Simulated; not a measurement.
# NbTe2: from a guess to a relaxed structure, part 4 of 4

Where does this trial cell of NbTe2 go when cell and atoms are let free?

DFT PBE, scalar-relativistic, plane waves, PAW.

**6. Relaxation on the finer mesh**

The end of the coarse run is made exact in the group found at a tolerance of 0.06 Å and reduced to its primitive cell.

The input, input.yaml:

```yaml
crystal:
  lattice:
    - [5.3193595768, 0.0, 0.0]
    - [-2.6596797884, 4.6067005253, 0.0]
    - [0.0, 0.0, 6.3610220559]
  atoms:
    - { symbol: Nb, position: [0.0, 0.0, 0.1878116187] }
    - { symbol: Nb, position: [0.0, 0.0, 0.8121883813] }
    - { symbol: Te, position: [0.3333333333, 0.6666666667, 0.2498489373] }
    - { symbol: Te, position: [0.6666666667, 0.3333333333, 0.2498489373] }
    - { symbol: Te, position: [0.6666666667, 0.3333333333, 0.7501510627] }
    - { symbol: Te, position: [0.3333333333, 0.6666666667, 0.7501510627] }
basis:
  ecutwfc: 420
kpoints:
  mp_grid: { grid: [12, 12, 6] }
hamiltonian:
  xc: pbe
scf:
  occupations: { method: gaussian, width: 0.1 }
output:
  forces: true
  stress: true
  eigenvalues: true
relax:
  adjacent_minimum: "off"
  f_tol: 0.01
  max_steps: 80
  cell: { stress_tol: 0.05 }
```

The run is started by

```sh
> dft run input.yaml --threads 1 --pin off --max-ram 2560MiB --backend cpu --events-out ev --progress --plain --runs-dir out
```

Output:

```text
Warning: RAYON_NUM_THREADS=1 ignored (pool sized by the plan → 1); use --threads N
Engine: dft, x86_64-unknown-linux-gnu
Pseudopotentials: kind: paw
Pseudopotential: Nb, paw, valence charge 13, recommended cutoff 420 eV (normal), Nb.paw
Pseudopotential: Te, paw, valence charge 16, recommended cutoff 420 eV (normal), Te.paw
Functional definition: PBE
  parameter kappa = 0.804
  parameter beta = 0.06672455060314922
  exchange = pbe_x(kappa = kappa, mu = beta*pi^2/3)
  correlation = pbe_c(beta = beta)
Crystal: 6 atoms, lattice volume = 155.875 Å³
Basis set: ecut = 420 eV, 3039 PW (Γ), exchange–correlation on 72×72×90 points (8 copies of the dense FFT grid, shifted against one another)
Bands: 54, of which v1, the nominal top of the filled ones, is band 45 counted from 1 (44 counted from 0)
Symmetry: 24 space group operations
Space group: P6/mmm (ITA 191), of the structure as read, at distance tolerance 5.4e-5 Å
k-points: 76 of 864
Non-local potential: Nb, projectors of the file, l = 0: 3, l = 1: 2, l = 2: 2, l = 3: 1
Non-local potential: Te, projectors of the file, l = 0: 2, l = 1: 2, l = 2: 2, l = 3: 2
PAW form: soft (Blöchl's): semilocal exchange-correlation on the pseudo side does not see the compensation charge
PAW one-centre angular grid: Nb, 590 points (default); XC on 64 Gauss nodes
PAW one-centre angular grid: Te, 590 points (default); XC on 64 Gauss nodes
Initial density: superposition of atomic densities (neutral atoms: chi_scale 0, normalization atom), corrected by the library's trained network
Initial wavefunctions: pseudopotential atomic-orbital guess
Functional: x = pbe(κ = 0.804, μ = 0.2195149727645171), c = pbe(β = 0.06672455060314922)
SCF iter   1: F=—  HF=-37023.115706 eV  |F-HF|=—  |Δ(HF+E_count)|=         —  Δρ=9.58e-3  dr2=4.55e-1  ethr=1.77e-3  ⟨swp⟩=6.7  Hψ=15977  notcnv=0
preconditioner: auto → Kerker (q_TF=auto, 2.490 Å⁻¹)  [metal: Δε(μ)=0.007 eV  Ē_g=6.890 eV  σ=0.100 eV  W_gap=0.04  n_scr=40 (ndim 8)  ℏωp=17.3 eV  f_vac=0.000  D(μ)=2.62/eV (n_scr^D=20)]
SCF iter   2: F=—  HF=-37023.067641 eV  |F-HF|=—  |Δ(HF+E_count)|=   4.81e-2  Δρ=5.71e-3  dr2=1.64e-1  ethr=5.06e-4  ⟨swp⟩=1.2  Hψ=4802  notcnv=0
SCF iter   3: F=—  HF=-37023.040928 eV  |F-HF|=—  |Δ(HF+E_count)|=   2.67e-2  Δρ=9.47e-4  dr2=3.51e-3  ethr=1.82e-4  ⟨swp⟩=2.0  Hψ=4962  notcnv=0
SCF iter   4: F=—  HF=-37023.040418 eV  |F-HF|=—  |Δ(HF+E_count)|=   5.10e-4  Δρ=3.59e-4  dr2=5.88e-4  ethr=3.90e-6  ⟨swp⟩=2.0  Hψ=6406  notcnv=0  defer=132
SCF iter   5: F=—  HF=-37023.040360 eV  |F-HF|=—  |Δ(HF+E_count)|=   5.83e-5  Δρ=1.27e-4  dr2=5.04e-5  ethr=6.53e-7  ⟨swp⟩=2.0  Hψ=4727  notcnv=0  defer=132
SCF iter   6: F=—  HF=-37023.040366 eV  |F-HF|=—  |Δ(HF+E_count)|=   6.27e-6  Δρ=4.08e-5  dr2=4.93e-6  ethr=5.60e-8  ⟨swp⟩=3.0  Hψ=7270  notcnv=0  defer=157
SCF iter   7: F=—  HF=-37023.040367 eV  |F-HF|=—  |Δ(HF+E_count)|=   7.60e-7  Δρ=1.24e-5  dr2=5.24e-7  ethr=5.47e-9  ⟨swp⟩=3.0  Hψ=7416  notcnv=0  defer=157
SCF iter   8: F=—  HF=-37023.040367 eV  |F-HF|=—  |Δ(HF+E_count)|=   9.92e-8  Δρ=4.61e-6  dr2=1.12e-7  ethr=1.11e-10  ⟨swp⟩=11.0  Hψ=18064  notcnv=0
SCF iter   9: F=-37023.040367 eV  HF=-37023.040367 eV  |F-HF|=2.16e-9  |Δ(HF+E_count)|=   5.65e-9  Δρ=1.07e-6  dr2=5.07e-9  ethr=1.11e-10  ⟨swp⟩=4.1  Hψ=12463  notcnv=0
SCF 1 converged in 9 iterations: F = -37023.040367 eV  dr2 = 5.07e-9
relax step   1: F+E_penalty+E_count = -37023.04036718 eV  Δ(F+E_penalty+E_count) = +0.000e0 eV  max|allowed force component| = 1.825e-2 eV/Å  Δτ_max = 0.0000 Å  P = -0.085 GPa  Ω = 155.875 Å³  (9 SCF iters, dr2 threshold 1.00e-7 eV, accepted)
Crystal: 6 atoms, lattice volume = 154.631 Å³
Basis set: ecut = 420 eV, 3015 PW (Γ), exchange–correlation on 72×72×90 points (8 copies of the dense FFT grid, shifted against one another)
Initial density: handed on by an earlier stage of this run
Initial wavefunctions: those handed on with the density
iter 1 solved again at ethr=3.48e-6 eV; its pass at ethr=3.10e-3 eV (dr2=3.13e-3 eV) is discarded
SCF iter   1: F=—  HF=-37023.048092 eV  |F-HF|=—  |Δ(HF+E_count)|=         —  Δρ=1.52e-3  dr2=3.28e-3  ethr=3.48e-6  ⟨swp⟩=1.8  Hψ=21320  notcnv=0
preconditioner: auto → Kerker (q_TF=auto, 2.493 Å⁻¹)  [metal: Δε(μ)=0.008 eV  Ē_g=6.978 eV  σ=0.100 eV  W_gap=0.05  n_scr=40 (ndim 8)  ℏωp=17.4 eV  f_vac=0.000  D(μ)=2.76/eV (n_scr^D=20)]
SCF iter   2: F=—  HF=-37023.047533 eV  |F-HF|=—  |Δ(HF+E_count)|=   5.59e-4  Δρ=8.95e-4  dr2=1.47e-3  ethr=3.48e-6  ⟨swp⟩=1.2  Hψ=4122  notcnv=0
SCF iter   3: F=—  HF=-37023.047218 eV  |F-HF|=—  |Δ(HF+E_count)|=   3.14e-4  Δρ=1.99e-4  dr2=1.99e-4  ethr=1.64e-6  ⟨swp⟩=2.1  Hψ=6741  notcnv=0
SCF iter   4: F=—  HF=-37023.047202 eV  |F-HF|=—  |Δ(HF+E_count)|=   1.68e-5  Δρ=6.46e-5  dr2=1.33e-5  ethr=2.21e-7  ⟨swp⟩=2.0  Hψ=5475  notcnv=0
SCF iter   5: F=—  HF=-37023.047200 eV  |F-HF|=—  |Δ(HF+E_count)|=   1.69e-6  Δρ=2.26e-5  dr2=1.04e-6  ethr=1.48e-8  ⟨swp⟩=2.0  Hψ=6933  notcnv=0
SCF iter   6: F=-37023.047200 eV  HF=-37023.047200 eV  |F-HF|=4.91e-8  |Δ(HF+E_count)|=   2.58e-7  Δρ=6.43e-6  dr2=1.23e-7  ethr=6.67e-10  ⟨swp⟩=7.1  Hψ=16060  notcnv=0
SCF 2 converged in 6 iterations: F = -37023.047200 eV  dr2 = 1.23e-7
relax step   2: F+E_penalty+E_count = -37023.04720004 eV  Δ(F+E_penalty+E_count) = -6.833e-3 eV  max|allowed force component| = 4.368e-2 eV/Å  Δτ_max = 0.0169 Å  P = +0.112 GPa  Ω = 154.631 Å³  energy of the carried Pulay correction = +2.176e-4 eV  (6 SCF iters, dr2 threshold 6.00e-7 eV, accepted)
Crystal: 6 atoms, lattice volume = 155.294 Å³
Basis set: ecut = 420 eV, 3027 PW (Γ), exchange–correlation on 72×72×90 points (8 copies of the dense FFT grid, shifted against one another)
iter 1 solved again at ethr=3.84e-7 eV; its pass at ethr=3.10e-3 eV (dr2=3.46e-4 eV) is discarded
SCF iter   1: F=—  HF=-37023.047912 eV  |F-HF|=—  |Δ(HF+E_count)|=         —  Δρ=4.57e-4  dr2=2.68e-4  ethr=3.84e-7  ⟨swp⟩=3.0  Hψ=20843  notcnv=0
preconditioner: auto → Kerker (q_TF=auto, 2.491 Å⁻¹)  [metal: Δε(μ)=0.017 eV  Ē_g=6.966 eV  σ=0.100 eV  W_gap=0.09  n_scr=40 (ndim 8)  ℏωp=17.4 eV  f_vac=0.000  D(μ)=2.80/eV (n_scr^D=20)]
SCF iter   2: F=—  HF=-37023.047878 eV  |F-HF|=—  |Δ(HF+E_count)|=   3.45e-5  Δρ=2.69e-4  dr2=1.22e-4  ethr=2.97e-7  ⟨swp⟩=1.1  Hψ=4113  notcnv=0
SCF iter   3: F=—  HF=-37023.047870 eV  |F-HF|=—  |Δ(HF+E_count)|=   7.51e-6  Δρ=5.68e-5  dr2=1.58e-5  ethr=1.36e-7  ⟨swp⟩=2.0  Hψ=5815  notcnv=0
SCF iter   4: F=—  HF=-37023.047869 eV  |F-HF|=—  |Δ(HF+E_count)|=   1.76e-6  Δρ=1.81e-5  dr2=1.17e-6  ethr=1.76e-8  ⟨swp⟩=2.0  Hψ=5311  notcnv=0
iter 5 did not close the SCF: its close was put off for the readings that it lacked (scf_convergence_deferred on its scf_iter line)
SCF iter   5: F=-37023.047869 eV  HF=-37023.047869 eV  |F-HF|=2.51e-8  |Δ(HF+E_count)|=   7.44e-9  Δρ=6.35e-6  dr2=9.64e-8  ethr=1.30e-9  ⟨swp⟩=2.0  Hψ=5858  notcnv=0
SCF iter   6: F=-37023.047869 eV  HF=-37023.047869 eV  |F-HF|=2.91e-9  |Δ(HF+E_count)|=   4.37e-9  Δρ=2.00e-6  dr2=1.22e-8  ethr=1.07e-10  ⟨swp⟩=3.5  Hψ=14342  notcnv=0
SCF 3 converged in 6 iterations: F = -37023.047869 eV  dr2 = 1.22e-8
relax step   3: F+E_penalty+E_count = -37023.04786856 eV  Δ(F+E_penalty+E_count) = -6.685e-4 eV  max|allowed force component| = 5.602e-3 eV/Å  Δτ_max = 0.0069 Å  P = -0.072 GPa  Ω = 155.294 Å³  energy of the carried Pulay correction = +1.014e-4 eV  (6 SCF iters, dr2 threshold 2.33e-7 eV, accepted)
Crystal: 6 atoms, lattice volume = 155.083 Å³
iter 1 solved again at ethr=1.23e-7 eV; its pass at ethr=3.10e-3 eV (dr2=1.11e-4 eV) is discarded
SCF iter   1: F=—  HF=-37023.047952 eV  |F-HF|=—  |Δ(HF+E_count)|=         —  Δρ=1.32e-4  dr2=1.14e-4  ethr=1.23e-7  ⟨swp⟩=2.0  Hψ=17545  notcnv=0
preconditioner: auto → Kerker (q_TF=auto, 2.492 Å⁻¹)  [metal: Δε(μ)=0.019 eV  Ē_g=6.971 eV  σ=0.100 eV  W_gap=0.11  n_scr=40 (ndim 8)  ℏωp=17.4 eV  f_vac=0.000  D(μ)=2.78/eV (n_scr^D=20)]
SCF iter   2: F=—  HF=-37023.047948 eV  |F-HF|=—  |Δ(HF+E_count)|=   3.96e-6  Δρ=7.50e-5  dr2=3.87e-5  ethr=1.23e-7  ⟨swp⟩=1.2  Hψ=4120  notcnv=0
SCF iter   3: F=—  HF=-37023.047946 eV  |F-HF|=—  |Δ(HF+E_count)|=   1.58e-6  Δρ=1.51e-5  dr2=9.76e-7  ethr=4.30e-8  ⟨swp⟩=2.0  Hψ=4582  notcnv=0
SCF iter   4: F=—  HF=-37023.047946 eV  |F-HF|=—  |Δ(HF+E_count)|=   2.10e-7  Δρ=5.53e-6  dr2=9.37e-8  ethr=1.08e-9  ⟨swp⟩=2.0  Hψ=5360  notcnv=0
iter 5 did not close the SCF: its close was put off for the readings that it lacked (scf_convergence_deferred on its scf_iter line)
SCF iter   5: F=-37023.047946 eV  HF=-37023.047946 eV  |F-HF|=2.40e-10  |Δ(HF+E_count)|=   1.05e-8  Δρ=1.94e-6  dr2=1.09e-8  ethr=1.04e-10  ⟨swp⟩=2.0  Hψ=7353  notcnv=0
SCF iter   6: F=-37023.047946 eV  HF=-37023.047946 eV  |F-HF|=5.82e-11  |Δ(HF+E_count)|=   1.43e-9  Δρ=5.63e-7  dr2=9.44e-10  ethr=1.21e-11  ⟨swp⟩=3.1  Hψ=13907  notcnv=0
SCF 4 converged in 6 iterations: F = -37023.047946 eV  dr2 = 9.44e-10
relax step   4: F+E_penalty+E_count = -37023.04794610 eV  Δ(F+E_penalty+E_count) = -7.754e-5 eV  max|allowed force component| = 3.349e-3 eV/Å  Δτ_max = 0.0004 Å  P = +0.022 GPa  Ω = 155.083 Å³  energy of the carried Pulay correction = +1.383e-4 eV  (6 SCF iters, dr2 threshold 2.70e-8 eV, accepted)
Initial wavefunctions: pseudopotential atomic-orbital guess (no wavefunctions were taken with the density)
iter 1 solved again at ethr=4.90e-8 eV; its pass at ethr=3.10e-3 eV (dr2=4.41e-5 eV) is discarded
SCF iter   1: F=—  HF=-37023.047649 eV  |F-HF|=—  |Δ(HF+E_count)|=         —  Δρ=1.01e-4  dr2=3.51e-7  ethr=4.90e-8  ⟨swp⟩=4.2  Hψ=27702  notcnv=0
preconditioner: auto → Kerker (q_TF=auto, 2.492 Å⁻¹)  [metal: Δε(μ)=0.018 eV  Ē_g=6.972 eV  σ=0.100 eV  W_gap=0.10  n_scr=40 (ndim 8)  ℏωp=17.4 eV  f_vac=0.000  D(μ)=2.79/eV (n_scr^D=20)]
SCF iter   2: F=—  HF=-37023.047756 eV  |F-HF|=—  |Δ(HF+E_count)|=   1.07e-4  Δρ=5.11e-5  dr2=9.10e-8  ethr=3.90e-10  ⟨swp⟩=1.8  Hψ=6165  notcnv=0
SCF iter   3: F=—  HF=-37023.047788 eV  |F-HF|=—  |Δ(HF+E_count)|=   3.21e-5  Δρ=9.52e-7  dr2=4.09e-10  ethr=1.01e-10  ⟨swp⟩=1.1  Hψ=4108  notcnv=0
SCF iter   4: F=—  HF=-37023.047788 eV  |F-HF|=—  |Δ(HF+E_count)|=   8.61e-9  Δρ=2.23e-7  dr2=1.41e-10  ethr=1.00e-12  ⟨swp⟩=2.5  Hψ=6440  notcnv=0
iter 5 did not close the SCF: its close was put off for the readings that it lacked (scf_convergence_deferred on its scf_iter line)
SCF iter   5: F=-37023.047788 eV  HF=-37023.047788 eV  |F-HF|=7.28e-12  |Δ(HF+E_count)|=  1.02e-10  Δρ=6.51e-8  dr2=1.93e-11  ethr=1.00e-12  ⟨swp⟩=1.0  Hψ=4104  notcnv=0
iter 6 did not close the SCF: its close was put off for the readings that it lacked (scf_convergence_deferred on its scf_iter line)
SCF iter   6: F=-37023.047788 eV  HF=-37023.047788 eV  |F-HF|=7.28e-12  |Δ(HF+E_count)|=  7.28e-12  Δρ=2.64e-8  dr2=2.16e-12  ethr=1.00e-12  ⟨swp⟩=1.0  Hψ=4104  notcnv=0
iter 7 did not close the SCF: its close was put off for the readings that it lacked (scf_convergence_deferred on its scf_iter line)
SCF iter   7: F=-37023.047788 eV  HF=-37023.047788 eV  |F-HF|=1.46e-11  |Δ(HF+E_count)|=  7.28e-12  Δρ=5.94e-9  dr2=1.20e-13  ethr=1.00e-12  ⟨swp⟩=1.0  Hψ=4104  notcnv=0
iter 8 did not close the SCF: its close was put off for the readings that it lacked (scf_convergence_deferred on its scf_iter line)
SCF iter   8: F=-37023.047788 eV  HF=-37023.047788 eV  |F-HF|=7.28e-12  |Δ(HF+E_count)|=  1.46e-11  Δρ=1.55e-9  dr2=5.39e-15  ethr=1.00e-12  ⟨swp⟩=1.0  Hψ=4104  notcnv=0
SCF iter   9: F=-37023.047788 eV  HF=-37023.047788 eV  |F-HF|=2.18e-11  |Δ(HF+E_count)|=  7.28e-12  Δρ=3.91e-10  dr2=2.43e-16  ethr=1.00e-12  ⟨swp⟩=2.0  Hψ=9703  notcnv=0
SCF 5 converged in 9 iterations: F = -37023.047788 eV  dr2 = 2.43e-16
relax step   5: F+E_penalty+E_count = -37023.04778795 eV  Δ(F+E_penalty+E_count) = +1.582e-4 eV  max|allowed force component| = 3.375e-3 eV/Å  Δτ_max = 0.0000 Å  P = +0.022 GPa  Ω = 155.083 Å³  stress off target by 2.86e-2 GPa  SCF on the basis re-selected at this cell (its energy is not comparable with the rows above)  (9 SCF iters)
basis re-selected at this cell: Δ(F+E_penalty+E_count) = +1.582e-4 eV, ΔP = -0.000 GPa vs the last step (what re-selecting the basis moved, of the pressure what is left beyond the Pulay correction that the steps carried, after the strain that the cell walked since its last selection, with what the two solves' SCF thresholds leave and, on support functions, any second-order correction that the steps lacked; it is no measure of the basis error at this ecutwfc). This SCF's stress stands 2.86e-2 GPa from its target on what of the cell is left free (relax.cell.stress_tol is 5.00e-2 GPa) and its largest allowed force component is 3.38e-3 eV/Å (relax.f_tol is 1.00e-2 eV/Å): within both
SCF converged after 9 iterations
Free energy (F): -37023.047788 eV
Harris-Foulkes:  -37023.047788 eV  (|F-HF|=2.18e-11)
Internal energy: -37023.033827 eV  (E = F + TS)
E sigma→0 (E₀):  -37023.040807 eV
Entropy (-TS):   -0.013961 eV (-2.327 meV/atom)
Fermi energy:    12.628975 eV
--- Per-component energies (eV) ---
  E_band       = -1111.365776
  E_kinetic    = 1510.984541
  E_local      = -6092.458511  (includes V_loc(G=0)·N_el)
  E_nonlocal   = -996.320203
  E_hartree    = 3521.559439
  E_xc         = -847.115243
  E_vxc        = -841.190620  (∫ρ·V_xc dr)
  E_paw        = -24797.317526  (= ΣΔE_a)
  E_vpaw       = -1735.499250  (= ΣTr[D̂ρ^β])
  E_aug_tail   = -0.000611  (compensation charges beyond the density's cutoff)
  E_ewald      = -9322.365713
  E_smearing   = -0.013961  (= −TS)
  E_closure    = -0.000000  (closes the sum)
  Σ components = -37023.047788   (vs F -37023.047788, Δ=0.00e0)
--- Forces (eV/Å), atoms counted from 1 ---
  atom   1  Nb     0.00000000    -0.00000000     0.00337504
  atom   2  Nb     0.00000000     0.00000000    -0.00337504
  atom   3  Te     0.00000000     0.00000000     0.00025729
  atom   4  Te     0.00000000    -0.00000000     0.00025729
  atom   5  Te     0.00000000    -0.00000000    -0.00025729
  atom   6  Te     0.00000000     0.00000000    -0.00025729
  max |Σ_I F_I| component: 8.67e-18 eV/Å
--- Stress (GPa, compression-positive) ---
        0.028568       0.000000       0.000000
        0.000000       0.028568       0.000000
        0.000000       0.000000       0.009907
  P = ⅓ Tr σ = 0.0223 GPa (0.223 kbar)
--- Band table (eV; the first three rows and the last of 76) ---
  k-point 0: bands = ["-42.1458", "-41.8176", "-24.8539", "-24.8175", "-24.8001", "-24.8001", "-24.7820", "-24.7819", "-24.7819", "-24.7793", "-24.7793", "-24.7632", "-24.7632", "-24.7556", "-24.7556", "-24.7537", "-24.7537", "-24.7440", "-24.7245", "-24.7245", "-24.7227", "-24.7227", "-18.8026", "-18.3222", "-18.3222", "-18.0680", "-18.0680", "-16.9754", "-1.4168", "0.4549", "2.0316", "4.0633", "6.2110", "6.8733", "6.8733", "8.3675", "8.3675", "9.1595", "10.5319", "10.5319", "11.3733", "11.3733", "11.3738", "12.1415", "12.1415", "13.6085", "14.1825", "14.1825", "14.2066", "15.5010", "15.5010", "16.0934", "16.1312", "16.1312"]
  k-point 1: bands = ["-42.1457", "-41.8178", "-24.8491", "-24.8126", "-24.7987", "-24.7987", "-24.7868", "-24.7807", "-24.7807", "-24.7807", "-24.7807", "-24.7645", "-24.7645", "-24.7554", "-24.7554", "-24.7539", "-24.7539", "-24.7489", "-24.7244", "-24.7244", "-24.7229", "-24.7229", "-18.7987", "-18.3219", "-18.3219", "-18.0684", "-18.0684", "-16.9806", "-1.3298", "0.2596", "2.1213", "3.8348", "6.6177", "6.9474", "6.9474", "8.2364", "8.2364", "9.6063", "10.6013", "10.6013", "11.3670", "11.3670", "11.5028", "12.0570", "12.0570", "12.7795", "14.2264", "14.3104", "14.3104", "15.4083", "15.4083", "15.7201", "16.0130", "16.0323"]
  k-point 2: bands = ["-42.1453", "-41.8182", "-24.8360", "-24.8000", "-24.7992", "-24.7949", "-24.7949", "-24.7845", "-24.7845", "-24.7773", "-24.7773", "-24.7679", "-24.7679", "-24.7624", "-24.7551", "-24.7551", "-24.7542", "-24.7542", "-24.7241", "-24.7241", "-24.7232", "-24.7232", "-18.7907", "-18.3211", "-18.3211", "-18.0692", "-18.0692", "-16.9911", "-1.0757", "-0.1880", "2.3858", "3.3314", "7.1564", "7.1564", "7.6909", "7.9199", "7.9199", "10.7545", "10.7908", "10.7908", "10.8642", "11.3013", "11.3013", "11.8941", "11.8941", "12.1671", "14.0716", "14.2766", "14.5930", "14.5930", "15.2086", "15.2086", "15.4617", "15.8490"]
  k-point 75: bands = ["-42.1451", "-41.8183", "-24.8064", "-24.8064", "-24.8052", "-24.8052", "-24.7916", "-24.7913", "-24.7813", "-24.7813", "-24.7811", "-24.7811", "-24.7742", "-24.7741", "-24.7710", "-24.7707", "-24.7327", "-24.7327", "-24.7326", "-24.7326", "-24.7027", "-24.7027", "-18.7864", "-18.3248", "-18.3248", "-18.0732", "-18.0732", "-16.9960", "0.6902", "0.6902", "0.7132", "0.7132", "6.5073", "6.7158", "9.8730", "9.8730", "10.0950", "10.0950", "10.2073", "10.2073", "10.4451", "10.4451", "12.4513", "12.7239", "12.7239", "13.5339", "13.6112", "13.6112", "14.1015", "14.1015", "14.4243", "14.4975", "14.5930", "15.1555"]
--- Relaxed structure (4 steps of the walk, 4 accepted, 1 SCFs on fresh bases) ---
  F+E_penalty+E_count = -37023.04778795 eV   max|allowed force component| = 3.375e-3 eV/Å   (the final SCF, on the basis selected at the relaxed cell)
  cell:  # Å, volume = 155.0834 Å³
    - [5.336871869223035, 0.0, 0.0]
    - [-2.6684359346115176, 4.621866615489692, 0.0]
    - [0.0, 0.0, 6.287257394864541]
  atoms:
    - { symbol: Nb, position: [-1.9495431575802817e-35, 6.895275565273898e-36, 0.18945003763043472] }
    - { symbol: Nb, position: [-2.083010515966715e-35, -3.2734413473037187e-35, 0.8105499623695654] }
    - { symbol: Te, position: [0.33333333333333326, 0.6666666666666665, 0.25039457114698277] }
    - { symbol: Te, position: [0.6666666666666666, 0.33333333333333326, 0.25039457114698277] }
    - { symbol: Te, position: [0.6666666666666666, 0.33333333333333326, 0.7496054288530172] }
    - { symbol: Te, position: [0.33333333333333326, 0.6666666666666665, 0.7496054288530172] }
```

It took 58 s on 1 thread of AMD EPYC 9R45 (Zen 5), shared host; peak memory 0.78 GiB.

Relaxation path:

```
step  E - E(step 1) (eV/cell)  largest force component (eV/Å)  pressure (GPa)  volume (Å³)
   1                   0.0000                          0.0183           -0.08       155.87
   2                  -0.0068                          0.0437            0.11       154.63
   3                  -0.0075                          0.0056           -0.07       155.29
   4                  -0.0076                          0.0033            0.02       155.08
   5                  -0.0074                          0.0034            0.02       155.08
```

Step 1 is the start. Step 5 repeats the geometry before it on a plane-wave basis chosen anew for that cell, so its energy need not be comparable with the rows above.

|  | before | after | change |
| --- | --- | --- | --- |
| a (Å) | 5.319 | 5.337 | +0.3 % |
| b (Å) | 5.319 | 5.337 | +0.3 % |
| c (Å) | 6.361 | 6.287 | -1.2 % |
| volume (Å³/atom) | 25.98 | 25.85 | -0.5 % |
| shortest distance (Å) | 2.389 | 2.382 | -0.3 % |
| space group (0.01 Å) | P6/mmm | P6/mmm | same |

The run keeps the 24 symmetry operations of the start, so it could not have lowered the symmetry.

**7. What came out**

What follows sums up all 4 parts. Changes of volume or cell count from the first structure of part 1.

| quantity | value |
| --- | --- |
| symmetry at the end (tolerance 0.05 Å) | space group P6/mmm (No. 191) |
| conventional cell | a = 5.337 Å, b = 5.337 Å, c = 6.287 Å, α = 90.00°, β = 90.00°, γ = 120.00° |
| volume | 25.85 Å³/atom |
| energy over the elements | +0.23 eV/atom |
| gap on the mesh | none (metal) |

In words: The space group P6/mmm (No. 191) is kept, and the volume per atom shrinks by 11.6 % from the first guess. With a positive formation energy it can't be a ground state. No finished test with a distortion of lower symmetry is shown, so the end may be a saddle point. Spin-orbit coupling is left out for Te. Other magnetic orders were not searched.
